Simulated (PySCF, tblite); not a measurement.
# C5H11Ga: infrared bands, NMR shifts, spin-spin couplings, electronic excitations and core binding energies in gas and solvents, part 3 of 3

tblite 0.8.0 and PySCF 2.14.0. Atoms count from 0. Earlier steps stand in the parts before.

## 9. Core holes by ΔSCF: SCAN, X2C

The job: settings as JSON, then the geometry in Å.

```
{"job": {"kind": "xps"}, "charge": 0, "multiplicity": 1}
C      3.414638    -0.563834     0.245086
Ga     1.711771     0.424868     0.169859
C      0.035055    -0.539771    -0.047557
C     -1.217144    -0.031329    -0.107903
C     -2.422752    -0.912186    -0.268930
C     -1.530524     1.433357    -0.019400
H      4.107257    -0.197523    -0.530236
H      3.909565    -0.389152     1.214916
H      3.284874    -1.648106     0.113308
H      1.744744     1.998036     0.297779
H      0.103165    -1.634648    -0.127583
H     -2.997971    -0.627439    -1.166649
H     -2.152075    -1.973779    -0.350023
H     -3.109191    -0.790969     0.586807
H     -0.631305     2.049730     0.108153
H     -2.058716     1.770046    -0.927813
H     -2.213192     1.632020     0.824366
```

Level: delta-SCF UKS SCAN, pcX-2 on the ionised atom, pcseg-1 elsewhere, spin-free X2C.

The log of the run:

```text
ground state, core basis on atom 0 (C), 183 functions
  cycle   1  E = -2136.65396589  |g| = 6.64e-01
  cycle   2  E = -2136.53394119  |g| = 9.02e-01
  cycle   3  E = -2136.77235814  |g| = 9.05e-02
  cycle   4  E = -2136.77475244  |g| = 3.62e-02
  cycle   5  E = -2136.77507166  |g| = 1.10e-02
  cycle   6  E = -2136.77510005  |g| = 5.01e-03
  cycle   7  E = -2136.77510762  |g| = 2.02e-03
  cycle   8  E = -2136.77510889  |g| = 8.40e-04
  cycle   9  E = -2136.77510800  |g| = 1.54e-04
  E(ground) = -2137.04115021 Eh
hole in C 1s of atom 0
  cycle   1  E = -2125.55687480  |g| = 1.50e+00
  cycle   2  E = -2124.92212144  |g| = 1.77e+00
  cycle   3  E = -2126.07358009  |g| = 3.54e-01
  cycle   4  E = -2126.08386697  |g| = 2.80e-01
  cycle   5  E = -2126.13324172  |g| = 5.62e-02
  cycle   6  E = -2126.13478304  |g| = 2.48e-02
  cycle   7  E = -2126.13504857  |g| = 1.22e-02
  cycle   8  E = -2126.13513772  |g| = 2.54e-03
  cycle   9  E = -2126.13514293  |g| = 8.88e-04
  cycle  10  E = -2126.13514484  |g| = 5.38e-04
  cycle  11  E = -2126.13514471  |g| = 1.53e-04
  E(ion) = -2126.40036218 Eh   <S^2> = 0.7683   hole on atom = 1.000   binding energy = 289.551 eV
ground state, core basis on atom 2 (C), 183 functions
  cycle   1  E = -2136.77597116  |g| = 5.73e-02
  cycle   2  E = -2136.77579246  |g| = 3.09e-02
  cycle   3  E = -2136.77559514  |g| = 4.07e-02
  cycle   4  E = -2136.77604019  |g| = 5.64e-03
  cycle   5  E = -2136.77604790  |g| = 8.14e-04
  cycle   6  E = -2136.77604820  |g| = 1.82e-04
  E(ground) = -2137.04270642 Eh
hole in C 1s of atom 2
  cycle   1  E = -2125.55210228  |g| = 1.52e+00
  cycle   2  E = -2124.51534706  |g| = 2.01e+00
  cycle   3  E = -2126.06349803  |g| = 4.29e-01
  cycle   4  E = -2126.12685333  |g| = 2.29e-01
  cycle   5  E = -2126.15247059  |g| = 6.83e-02
  cycle   6  E = -2126.15487877  |g| = 1.87e-02
  cycle   7  E = -2126.15503528  |g| = 8.88e-03
  cycle   8  E = -2126.15508305  |g| = 2.71e-03
  cycle   9  E = -2126.15509065  |g| = 2.00e-03
  cycle  10  E = -2126.15509478  |g| = 7.61e-04
  cycle  11  E = -2126.15509746  |g| = 2.33e-04
  E(ion) = -2126.42116100 Eh   <S^2> = 0.7848   hole on atom = 1.000   binding energy = 289.027 eV
ground state, core basis on atom 3 (C), 183 functions
  cycle   1  E = -2136.77631437  |g| = 6.04e-02
  cycle   2  E = -2136.77580721  |g| = 4.92e-02
  cycle   3  E = -2136.77590800  |g| = 4.50e-02
  cycle   4  E = -2136.77646316  |g| = 5.77e-03
  cycle   5  E = -2136.77647157  |g| = 7.66e-04
  cycle   6  E = -2136.77646988  |g| = 2.94e-04
  E(ground) = -2137.04322047 Eh
hole in C 1s of atom 3
  cycle   1  E = -2125.50760374  |g| = 1.52e+00
  cycle   2  E = -2123.14507541  |g| = 2.39e+00
  cycle   3  E = -2125.79922019  |g| = 6.87e-01
  cycle   4  E = -2126.00820173  |g| = 4.27e-01
  cycle   5  E = -2126.07356170  |g| = 2.38e-01
  cycle   6  E = -2126.10153285  |g| = 5.39e-02
  cycle   7  E = -2126.10323489  |g| = 1.72e-02
  cycle   8  E = -2126.10355925  |g| = 9.20e-03
  cycle   9  E = -2126.10372585  |g| = 6.56e-03
  cycle  10  E = -2126.10386918  |g| = 5.16e-03
  cycle  11  E = -2126.10397233  |g| = 3.63e-03
  cycle  12  E = -2126.10400951  |g| = 1.73e-03
  cycle  13  E = -2126.10401252  |g| = 6.08e-04
  cycle  14  E = -2126.10401376  |g| = 2.93e-04
  E(ion) = -2126.37007193 Eh   <S^2> = 0.8733   hole on atom = 1.000   binding energy = 290.431 eV
ground state, core basis on atom 4 (C), 183 functions
  cycle   1  E = -2136.77366811  |g| = 5.86e-02
  cycle   2  E = -2136.77348460  |g| = 3.26e-02
  cycle   3  E = -2136.77338214  |g| = 3.71e-02
  cycle   4  E = -2136.77374553  |g| = 9.08e-03
  cycle   5  E = -2136.77376647  |g| = 3.48e-04
  cycle   6  E = -2136.77376628  |g| = 1.24e-04
  E(ground) = -2137.04025384 Eh
hole in C 1s of atom 4
  cycle   1  E = -2125.53032621  |g| = 1.50e+00
  cycle   2  E = -2123.75109131  |g| = 2.20e+00
  cycle   3  E = -2125.86069096  |g| = 5.98e-01
  cycle   4  E = -2125.94849108  |g| = 5.13e-01
  cycle   5  E = -2126.08756891  |g| = 1.24e-01
  cycle   6  E = -2126.09389549  |g| = 5.39e-02
  cycle   7  E = -2126.09542046  |g| = 1.51e-02
  cycle   8  E = -2126.09556072  |g| = 6.10e-03
  cycle   9  E = -2126.09559018  |g| = 2.32e-03
  cycle  10  E = -2126.09559690  |g| = 1.56e-03
  cycle  11  E = -2126.09560053  |g| = 9.73e-04
  cycle  12  E = -2126.09560574  |g| = 8.06e-04
  cycle  13  E = -2126.09561009  |g| = 6.95e-04
  cycle  14  E = -2126.09561377  |g| = 4.45e-04
  E(ion) = -2126.36127326 Eh   <S^2> = 0.7703   hole on atom = 1.000   binding energy = 290.590 eV
ground state, core basis on atom 5 (C), 183 functions
  cycle   1  E = -2136.77373860  |g| = 5.71e-02
  cycle   2  E = -2136.77369705  |g| = 2.09e-02
  cycle   3  E = -2136.77369730  |g| = 2.08e-02
  cycle   4  E = -2136.77380523  |g| = 3.67e-03
  cycle   5  E = -2136.77380789  |g| = 5.21e-04
  cycle   6  E = -2136.77380605  |g| = 9.36e-05
  E(ground) = -2137.04025287 Eh
hole in C 1s of atom 5
  cycle   1  E = -2125.53323064  |g| = 1.51e+00
  cycle   2  E = -2124.59422369  |g| = 1.94e+00
  cycle   3  E = -2125.97150883  |g| = 4.78e-01
  cycle   4  E = -2125.97955678  |g| = 4.53e-01
  cycle   5  E = -2126.09548870  |g| = 7.52e-02
  cycle   6  E = -2126.09752317  |g| = 3.36e-02
  cycle   7  E = -2126.09812390  |g| = 8.32e-03
  cycle   8  E = -2126.09816977  |g| = 4.00e-03
  cycle   9  E = -2126.09818375  |g| = 1.87e-03
  cycle  10  E = -2126.09819029  |g| = 1.35e-03
  cycle  11  E = -2126.09819562  |g| = 1.09e-03
  cycle  12  E = -2126.09820223  |g| = 9.84e-04
  cycle  13  E = -2126.09820985  |g| = 8.27e-04
  cycle  14  E = -2126.09822055  |g| = 5.55e-04
  cycle  15  E = -2126.09822365  |g| = 3.16e-04
  E(ion) = -2126.36396132 Eh   <S^2> = 0.7733   hole on atom = 1.000   binding energy = 290.517 eV
```

Wall time 1.7 min (1 thread of Intel Xeon Platinum 8259CL at 2.50GHz, shared host); peak memory 0.72 GiB.

Binding energies by hole, beside the orbital energy of the ground state; the difference holds orbital relaxation and, for a density functional, its self-interaction error:

```tsv
hole	stands for	environment	ΔSCF (eV)	−ε (eV)	⟨S²⟩
C1s on C0	C0	methyl carbon bonded to Ga	289.55	272.9	0.768
C1s on C2	C2	alkene CH	289.03	273.1	0.785
C1s on C3	C3	fully substituted alkene carbon	290.43 (doubtful)	274.3	0.873
C1s on C4	C4	allylic methyl carbon	290.59	273.6	0.770
C1s on C5	C5	allylic methyl carbon	290.52	273.5	0.773
```

Doubtful: the ion did not converge, its hole moved, or its ⟨S²⟩ is well above 0.75.

## 10. Shielding tensors: PBE0/pcSseg-1 in dichloromethane

Settings changed since step 9:

```diff
@@ -1,2 +1,2 @@
-{"job": {"kind": "xps"}, "charge": 0, "multiplicity": 1}
+{"job": {"kind": "nmr", "xc": "PBE0", "basis": "pcSseg-1", "solvent": "dichloromethane", "pop": true}, "charge": 0, "multiplicity": 1}
 C      3.414638    -0.563834     0.245086
```

With the program's defaults for keys left out, this is: GIAO PBE0/pcSseg-1 NMR shielding, non-relativistic, IEF-PCM dichloromethane.

The log of the run:

```text
coarse grid: 60512 points
cycle   1  E = -2121.1370228502  dE = -2.663e-01  |g| = 1.054e+00  |ddm| = 3.677e+00
cycle   2  E = -2121.0709987118  dE =  6.602e-02  |g| = 1.230e+00  |ddm| = 1.285e+00
cycle   3  E = -2121.2601674520  dE = -1.892e-01  |g| = 7.793e-02  |ddm| = 8.017e-01
cycle   4  E = -2121.2607548474  dE = -5.874e-04  |g| = 3.234e-02  |ddm| = 6.485e-02
cycle   5  E = -2121.2609955639  dE = -2.407e-04  |g| = 4.960e-03  |ddm| = 2.595e-02
cycle   6  E = -2121.2609993942  dE = -3.830e-06  |g| = 3.266e-03  |ddm| = 6.568e-03
cycle   7  E = -2121.2610020044  dE = -2.610e-06  |g| = 3.974e-04  |ddm| = 2.701e-03
final grid: 128424 points
cycle   8  E = -2121.2609643482  dE = -2.783e-08  |g| = 5.522e-04  |ddm| = 1.919e-03
cycle   9  E = -2121.2609642385  dE =  1.096e-07  |g| = 8.570e-04  |ddm| = 1.150e-03
cycle  10  E = -2121.2609644258  dE = -1.873e-07  |g| = 7.029e-05  |ddm| = 6.885e-04
cycle  11  E = -2121.2609644271  dE = -1.247e-09  |g| = 1.334e-05  |ddm| = 6.940e-05
cycle  12  E = -2121.2609644271  dE = -4.638e-11  |g| = 2.073e-06  |ddm| = 1.344e-05
converged SCF energy = -2121.2609644271

GIAO shielding tensors (ppm)
atom      isotropic    diamagn.    paramagn.     s11        s22        s33       span
  0 C      188.202     254.157     -65.954    170.462    194.968    199.176     28.714
  1 Ga    1162.911    2639.243   -1476.331    935.044   1212.021   1341.669    406.625
  2 C       44.679     259.509    -214.830    -60.393     55.455    138.974    199.368
  3 C       11.157     259.359    -248.202   -115.913     -4.683    154.068    269.981
  4 C      152.864     247.074     -94.210    129.026    143.193    186.372     57.346
  5 C      158.789     249.354     -90.565    143.448    149.412    183.506     40.058
  6 H       31.183      28.673       2.510     26.739     27.963     38.847     12.108
  7 H       31.227      28.782       2.445     26.849     27.938     38.893     12.044
  8 H       30.927      31.442      -0.515     25.900     28.968     37.913     12.013
  9 H       25.321      30.025      -4.704     20.402     21.788     33.775     13.373
 10 H       25.000      34.736      -9.736     22.246     23.269     29.485      7.238
 11 H       29.108      28.175       0.934     25.690     27.663     33.971      8.281
 12 H       29.367      30.195      -0.828     25.426     28.718     33.957      8.531
 13 H       29.085      28.187       0.898     25.756     27.530     33.968      8.212
 14 H       28.276      31.954      -3.678     22.595     29.183     33.051     10.455
 15 H       29.424      29.413       0.011     26.036     27.640     34.597      8.561
 16 H       29.429      29.426       0.002     26.019     27.697     34.570      8.551
```

Wall time 38 s (1 thread of Intel Xeon Platinum 8259CL at 2.50GHz, shared host); peak memory 1.1 GiB.

In short: δ C3 174.2, C2 140.6, C4 32.5, C5 26.5, H10 6.24, H9 5.92 ppm.

## 11. Shielding tensors: PBE0/pcSseg-1 in water

Settings changed since step 10:

```diff
@@ -1,2 +1,2 @@
-{"job": {"kind": "nmr", "xc": "PBE0", "basis": "pcSseg-1", "solvent": "dichloromethane", "pop": true}, "charge": 0, "multiplicity": 1}
+{"job": {"kind": "nmr", "xc": "PBE0", "basis": "pcSseg-1", "solvent": "water", "pop": false}, "charge": 0, "multiplicity": 1}
 C      3.414638    -0.563834     0.245086
```

With the program's defaults for keys left out, this is: GIAO PBE0/pcSseg-1 NMR shielding, non-relativistic, IEF-PCM water.

The log of the run:

```text
coarse grid: 60512 points
cycle   1  E = -2121.1380827529  dE = -2.673e-01  |g| = 1.053e+00  |ddm| = 3.677e+00
cycle   2  E = -2121.0734000391  dE =  6.468e-02  |g| = 1.227e+00  |ddm| = 1.277e+00
cycle   3  E = -2121.2609423713  dE = -1.875e-01  |g| = 7.740e-02  |ddm| = 7.939e-01
cycle   4  E = -2121.2615008134  dE = -5.584e-04  |g| = 3.209e-02  |ddm| = 6.273e-02
cycle   5  E = -2121.2617368323  dE = -2.360e-04  |g| = 4.725e-03  |ddm| = 2.537e-02
cycle   6  E = -2121.2617401016  dE = -3.269e-06  |g| = 3.228e-03  |ddm| = 6.376e-03
cycle   7  E = -2121.2617426613  dE = -2.560e-06  |g| = 3.667e-04  |ddm| = 2.668e-03
final grid: 128424 points
cycle   8  E = -2121.2617048305  dE = -3.570e-08  |g| = 5.039e-04  |ddm| = 1.896e-03
cycle   9  E = -2121.2617047435  dE =  8.694e-08  |g| = 7.726e-04  |ddm| = 1.027e-03
cycle  10  E = -2121.2617048950  dE = -1.514e-07  |g| = 6.226e-05  |ddm| = 6.101e-04
cycle  11  E = -2121.2617048959  dE = -9.563e-10  |g| = 1.276e-05  |ddm| = 6.161e-05
converged SCF energy = -2121.2617048959

GIAO shielding tensors (ppm)
atom      isotropic    diamagn.    paramagn.     s11        s22        s33       span
  0 C      188.463     254.223     -65.760    170.919    195.165    199.305     28.386
  1 Ga    1167.519    2639.153   -1471.634    939.952   1221.119   1341.487    401.534
  2 C       45.155     259.579    -214.424    -59.629     56.126    138.967    198.596
  3 C       10.703     259.348    -248.645   -116.423     -5.600    154.133    270.556
  4 C      152.989     247.137     -94.148    129.228    143.199    186.540     57.312
  5 C      158.820     249.432     -90.611    143.458    149.376    183.627     40.169
  6 H       31.187      28.684       2.503     26.726     27.965     38.871     12.145
  7 H       31.227      28.793       2.435     26.831     27.937     38.914     12.083
  8 H       30.934      31.471      -0.537     25.898     28.976     37.928     12.030
  9 H       25.376      30.103      -4.727     20.461     21.839     33.829     13.368
 10 H       25.004      34.735      -9.731     22.296     23.253     29.464      7.168
 11 H       29.084      28.139       0.945     25.653     27.636     33.963      8.310
 12 H       29.363      30.188      -0.825     25.415     28.714     33.960      8.544
 13 H       29.061      28.152       0.909     25.719     27.504     33.960      8.241
 14 H       28.307      31.991      -3.684     22.625     29.229     33.067     10.442
 15 H       29.394      29.383       0.011     25.991     27.614     34.577      8.586
 16 H       29.397      29.395       0.002     25.974     27.669     34.550      8.576
```

Run time: 35 s. Hardware: 1 thread of Intel Xeon Platinum 8259CL at 2.50GHz, shared host; peak memory 1.2 GiB.

This run: δ C3 174.8, C2 140.3, C4 32.5, C5 26.7, H10 6.23, H9 5.86 ppm.

## 12. Ultraviolet spectrum: CAM-B3LYP/def2-SVPD in dichloromethane

Settings changed since step 11:

```diff
@@ -1,2 +1,2 @@
-{"job": {"kind": "nmr", "xc": "PBE0", "basis": "pcSseg-1", "solvent": "water", "pop": false}, "charge": 0, "multiplicity": 1}
+{"job": {"kind": "uv", "xc": "CAM-B3LYP", "basis": "def2-SVPD", "solvent": "dichloromethane", "nstates": 6, "ntriplets": 0}, "charge": 0, "multiplicity": 1}
 C      3.414638    -0.563834     0.245086
```

Method: TDDFT CAM-B3LYP/def2-SVPD, vertical, IEF-PCM dichloromethane (non-equilibrium linear response), core orbitals frozen in the response.

The log of the run:

```text
coarse grid: 60512 points
cycle   1  E = -2121.5372090071  dE = -1.492e-01  |g| = 5.997e-01  |ddm| = 7.028e+00
cycle   2  E = -2121.5419907041  dE = -4.782e-03  |g| = 6.390e-01  |ddm| = 2.075e+00
cycle   3  E = -2121.6017248496  dE = -5.973e-02  |g| = 4.503e-02  |ddm| = 1.251e+00
cycle   4  E = -2121.6019940027  dE = -2.692e-04  |g| = 2.393e-02  |ddm| = 1.350e-01
cycle   5  E = -2121.6021344485  dE = -1.404e-04  |g| = 2.512e-03  |ddm| = 5.666e-02
cycle   6  E = -2121.6021360614  dE = -1.613e-06  |g| = 1.492e-03  |ddm| = 8.218e-03
final grid: 128424 points
cycle   7  E = -2121.6020996776  dE =  1.003e-07  |g| = 1.710e-03  |ddm| = 8.395e-03
cycle   8  E = -2121.6020992747  dE =  4.029e-07  |g| = 2.173e-03  |ddm| = 5.982e-03
cycle   9  E = -2121.6021003954  dE = -1.121e-06  |g| = 8.690e-05  |ddm| = 3.369e-03
cycle  10  E = -2121.6021003975  dE = -2.113e-09  |g| = 2.265e-05  |ddm| = 1.728e-04
cycle  11  E = -2121.6021003978  dE = -2.597e-10  |g| = 6.514e-06  |ddm| = 1.261e-04
converged SCF energy = -2121.6021003978

Static polarisability (au): isotropic 123.151, principal 89.838 118.160 161.454

Singlet excitations
state   eV       nm        f      main configurations
  1   5.0625    244.9   0.00070   H-1->L 0.94
  2   5.3183    233.1   0.38114   H->L 0.98
  3   5.3674    231.0   0.00233   H-2->L 0.92
  4   6.6971    185.1   0.02200   H->L+1 0.73, H->L+2 0.18
  5   7.1415    173.6   0.16331   H-1->L+1 0.72, H-2->L+1 0.11
  6   7.2053    172.1   0.00884   H-1->L+4 0.35, H-1->L+3 0.35
```

Run time: 61 s. Hardware: 1 thread of Intel Xeon Platinum 8259CL at 2.50GHz, shared host; peak memory 1.4 GiB.

Key values: HOMO -8.38 eV, LUMO -0.17 eV; lowest singlet 5.06 eV.

## 13. Side by side: NMR shifts

Shifts (ppm) of some atoms, chosen among heavy atoms and hydrogens apart, means over like atoms, with basis size and wall time:

```tsv
run	C3	C2	C5	C0	H9	H6	Ga1	functions	time
PBE0/pcSseg-1	170.9	142.3	25.8	-2.4	6.24	0.18	572	181	39 s
KT2/pcSseg-1	159.7	135.2	25.6	-0.6	6.56	0.26	594	181	49 s
PBE0/pcSseg-1 in dichloromethane	174.2	140.6	26.5	-2.9	5.92	0.13	532	181	38 s
PBE0/pcSseg-1 in water	174.8	140.3	26.7	-3.0	5.86	0.12	525	181	35 s
```

The continuum's effect on the ground state:

```tsv
solvent	ε	polarisation energy (Eh)	μ (D)
dichloromethane	8.93	-0.0041	1.55
water	78.36	-0.0050	1.61
```

## 14. Run by run: electronic excitations

Excitations and ground-state properties, with basis size and wall time:

```tsv
run	lowest singlet (eV)	brightest (eV)	f	gap (eV)	α (Å³)	μ (D)	functions	time
CAM-B3LYP/def2-SVPD	4.99	5.34	0.294	8.11	14.04	1.13	226	6.2 min
CAM-B3LYP/def2-SVPD in dichloromethane	5.06	5.32	0.381	8.21	18.25	1.44	226	61 s
```

## 15. Summary of results

The summary covers parts 1 to 3.

```
                                                              quantity                                             value
                             strongest single infrared mode (GFN2-xTB)                             1498 cm⁻¹, 557 km/mol
                                          zero-point energy (GFN2-xTB)                                     84.3 kcal/mol
                                  rotational constants (main isotopes)                              6.28, 1.06, 0.92 GHz
                                ¹³C shifts against TMS (PBE0/pcSseg-1)                170.9, 142.3, 32.2, 25.8, -2.4 ppm
¹H shifts against TMS (PBE0/pcSseg-1, means over atoms taken as alike)                  6.30, 6.24, 2.17, 2.00, 0.18 ppm
                             ⁷¹Ga shifts against GaH4- (PBE0/pcSseg-1)                                           572 ppm
                  largest coupling of the table (B3LYP/pcSseg-1+pcJ-1)                          ¹J(C,H) C2–H10, 146.5 Hz
                                  lowest singlet (CAM-B3LYP/def2-SVPD)                       4.99 eV (249 nm), f = 0.001
                              brightest single state of those computed                       state 3, 5.34 eV, f = 0.294
                                                        lowest triplet                                           3.70 eV
                                     vertical ionisation energy (ΔSCF)                                           9.09 eV
                                     vertical electron affinity (ΔSCF)  -0.26 eV (unbound: the value hangs on the basis)
          C1s binding energies, SCAN/pcX-2 (standing for 4 of 5 atoms)     C4 290.59, C5 290.52, C0 289.55, C2 289.03 eV
                        range of the shift of Ga1 (PBE0/pcSseg-1 runs)                                    525 to 572 ppm
                                           range of the lowest singlet                                   4.99 to 5.06 eV
```

What this shows: All 45 modes are real, so the xTB geometry is a minimum. The strongest single mode, at 1498 cm⁻¹, moves mainly H9. Unscaled tight-binding wavenumbers are off by several per cent, some by more. Its intensities can rank the bands wrongly. The most deshielded hydrogen is H10 (hydrogen on an alkene CH), at 6.30 ppm: attached to an sp2 carbon and in the plane of the double bond. At PBE0/pcSseg-1: The widest tensor belongs to Ga1: span 436 ppm, with a paramagnetic part of -1501 ppm. Of the pairs tabulated at B3LYP/pcSseg-1+pcJ-1, C2–H10 couples most strongly (146.5 Hz; Fermi contact 144.9 Hz). Couplings across rotatable bonds belong to this one conformer; where others are populated, the observed values are averages. The first singlet state (HOMO−1→LUMO 0.95) lies at 4.99 eV and is dark; of the 10 states computed, the strongest absorption comes from state 3 at 5.34 eV. The lowest triplet lies 1.28 eV below the lowest singlet (triplets in Tamm-Dancoff, singlets in full TDDFT). The orbital energy would give 8.46 eV for ionisation, ΔSCF gives 9.09 eV. The C1s levels kept as sound span 1.56 eV, from C2 (alkene CH) up to C4 (allylic methyl carbon). Only 4 of the 5 C atoms are covered by sound results. At one level, PBE0/pcSseg-1: In ppm, Ga1 moves most: its shift spreads over 46 ppm, from 525 (PBE0/pcSseg-1 in water) to 572 (PBE0/pcSseg-1). Part of that comes from the computed reference. The lowest singlet runs from 4.99 eV (CAM-B3LYP/def2-SVPD) to 5.06 eV (CAM-B3LYP/def2-SVPD in dichloromethane), while the orbital gap spans 8.11 to 8.21 eV. The lowest state need not be the same one in every run. The runs solved for a few states only, so the brightest column depends on that window. Spin-orbit coupling is left out, which matters for shieldings and couplings at and beside the heavy atoms.
